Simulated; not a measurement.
**AlH5N2OSi: single point in a Gaussian basis, by script**

A script is to give a single point in a Gaussian basis; the system is AlH5N2OSi. SMILES: N[SiH]1[NH][Al]1[OH].

All numbers are computed with the Python package of the program. Level of theory: PBE0/cc-pVDZ.

## (1) The structure

Bond lengths: N1–Si2 1.734 Å, Si2–N3 1.792 Å, Si2–Al4 2.385 Å, N3–Al4 1.958 Å, Al4–O5 1.778 Å, N1–H6 1.054 Å, N1–H7 1.087 Å, Si2–H8 1.456 Å, N3–H9 1.017 Å, O5–H10 0.970 Å. Angles (14 of 16 angles, heavy atoms first): N1–Si2–N3 109.8°, N1–Si2–Al4 114.4°, N3–Si2–Al4 53.7°, Si2–N3–Al4 78.9°, Si2–Al4–N3 47.5°, Si2–Al4–O5 154.5°, N3–Al4–O5 158.0°, N1–Si2–H8 117.6°, N3–Si2–H8 107.1°, Al4–Si2–H8 128.0°, Si2–N1–H6 111.4°, Si2–N1–H7 106.9°, Si2–N3–H9 109.6°, Al4–N3–H9 101.4°.

No structure file is read: the coordinates are typed or built in the script.

## (2) The script

Contents of energy_alh5n2osi.py:

```python
# -*- coding: utf-8 -*-
"""Single point of AlH5N2OSi in a Gaussian basis."""

import sys
import warnings

import dft as az

GEOMETRY = """
N    -2.13980    0.34870    0.20240
Si   -0.79000   -0.49040   -0.48980
N     0.47800    0.68360   -0.96380
Al    1.28280   -0.11950    0.63050
O     2.48180   -0.38530    1.91560
H    -1.83830    0.97170    0.99680
H    -2.47050    1.07670   -0.53460
H    -1.04400   -1.33680   -1.64640
H     1.05280    0.28600   -1.70190
H     3.07050   -1.08590    1.59430
"""

warnings.simplefilter("ignore", az.DeckWarning)

molecule = az.Crystal.molecule()
for line in GEOMETRY.strip().splitlines():
    symbol, *xyz = line.split()
    molecule = molecule.atom(symbol, [float(v) for v in xyz])

job = molecule.calculation()
job = job.basis(gaussian="cc-pVDZ")
job = job.functional("pbe0")
try:
    r = job.run().report
except az.DftError as error:
    sys.exit(f"{type(error).__name__}: {error}")

print(f"E = {r['free_energy_ev']:.6f} eV = {r['free_energy_ev'] / 27.211386246:.7f} Ha")
print("converged:", r["converged"], " doubts:", r["published_state_doubts"] or "none")

field = r["mean_field"]
print("<S^2> =", round(abs(field["state"]["spin_squared"]), 4), " all-electron relativity setting:", field["relativity"])
print("passes:", field["passes"])
if "symmetry" in field:
    print("occupied orbitals by irrep:", field["symmetry"]["occupied"])
```

## (3) Running it

The run is started by

```
$ python energy_alh5n2osi.py
```

What it wrote:

```text
E = -19571.607133 eV = -719.2432960 Ha
converged: True  doubts: none
<S^2> = 0.0  all-electron relativity setting: none
passes: {'evaluations': 17, 'products': 13}
occupied orbitals by irrep: [{'A': 27}, {'A': 27}]
```

Run time: 3.9 s. Hardware: 1 thread of AMD EPYC 7B13 (Zen 3), shared host; peak memory 0.27 GiB.

## (4) Size and end state of the run

The report of the run holds:

```csv
item,value
SCF cycles in all,20
orbitals,103
total energy (eV),-19571.60713
```

## (5) The command-line twin

Run from a file, the same calculation prints its log.

Contents of input.yaml:

```yaml
crystal:
  periodic: [false, false, false]
  atoms:
    - { symbol: "N", position_ang: [-2.1398, 0.3487, 0.2024] }
    - { symbol: Si, position_ang: [-0.79, -0.4904, -0.4898] }
    - { symbol: "N", position_ang: [0.478, 0.6836, -0.9638] }
    - { symbol: Al, position_ang: [1.2828, -0.1195, 0.6305] }
    - { symbol: O, position_ang: [2.4818, -0.3853, 1.9156] }
    - { symbol: H, position_ang: [-1.8383, 0.9717, 0.9968] }
    - { symbol: H, position_ang: [-2.4705, 1.0767, -0.5346] }
    - { symbol: H, position_ang: [-1.044, -1.3368, -1.6464] }
    - { symbol: H, position_ang: [1.0528, 0.286, -1.7019] }
    - { symbol: H, position_ang: [3.0705, -1.0859, 1.5943] }
basis:
  gaussian: { orbitals: cc-pVDZ }
hamiltonian:
  xc: pbe0
```

The run is started by

```
$ dft run input.yaml --threads 1 --pin off --max-ram 4096MiB --backend cpu --events-out ev --progress --plain --runs-dir out
```

What it wrote:

```text
Warning: RAYON_NUM_THREADS=1 ignored (pool sized by the plan → 1); use --threads N
Engine: dft, x86_64-unknown-linux-gnu
Functional definition: PBE0
  parameter a = 0.25
  parameter kappa = 0.804
  parameter beta = 0.06672455060314922
  exchange = (1 - a)*pbe_x(kappa = kappa, mu = beta*pi^2/3) + a*exact_x
  correlation = pbe_c(beta = beta)
984 factors; integrals over basis functions are off by at most 1.1e-3 eV
mean field evaluation 1: about -19556.2645 eV, gradient 8.7e1 eV
mean field evaluation 2: about -19505.9776 eV, gradient 1.6e2 eV
mean field evaluation 4: about -19570.9020 eV, gradient 1.6e1 eV
mean field evaluation 8: about -19571.6033 eV, gradient 1.2e0 eV
mean field evaluation 16: about -19571.6071 eV, gradient 7.4e-4 eV
mean field -19571.60709924 eV, -719.2432947853 hartree, gradient 3.0e-5 eV, S^2 0.000000; 0 other end points of the search recorded, 0 dependent functions left out
reference -19571.60713338 eV, -719.2432960398 hartree; 27, 27 occupied and 76, 76 virtual orbitals, 984 factors
Total energy: -19571.60713338 eV, -719.2432960398 hartree
```

It took 3.5 s on 1 thread of AMD EPYC 7B13 (Zen 3), shared host; peak memory 0.21 GiB.

Script and command line differ by 0.000 meV in the energy.

## (6) What came out

```
    quantity           value
total energy  -19571.6071 eV
```

The run converged in 20 cycles with 103 orbitals. The geometry is a force-field or estimated start, not a minimum of this method, and the basis set is short of its limit.
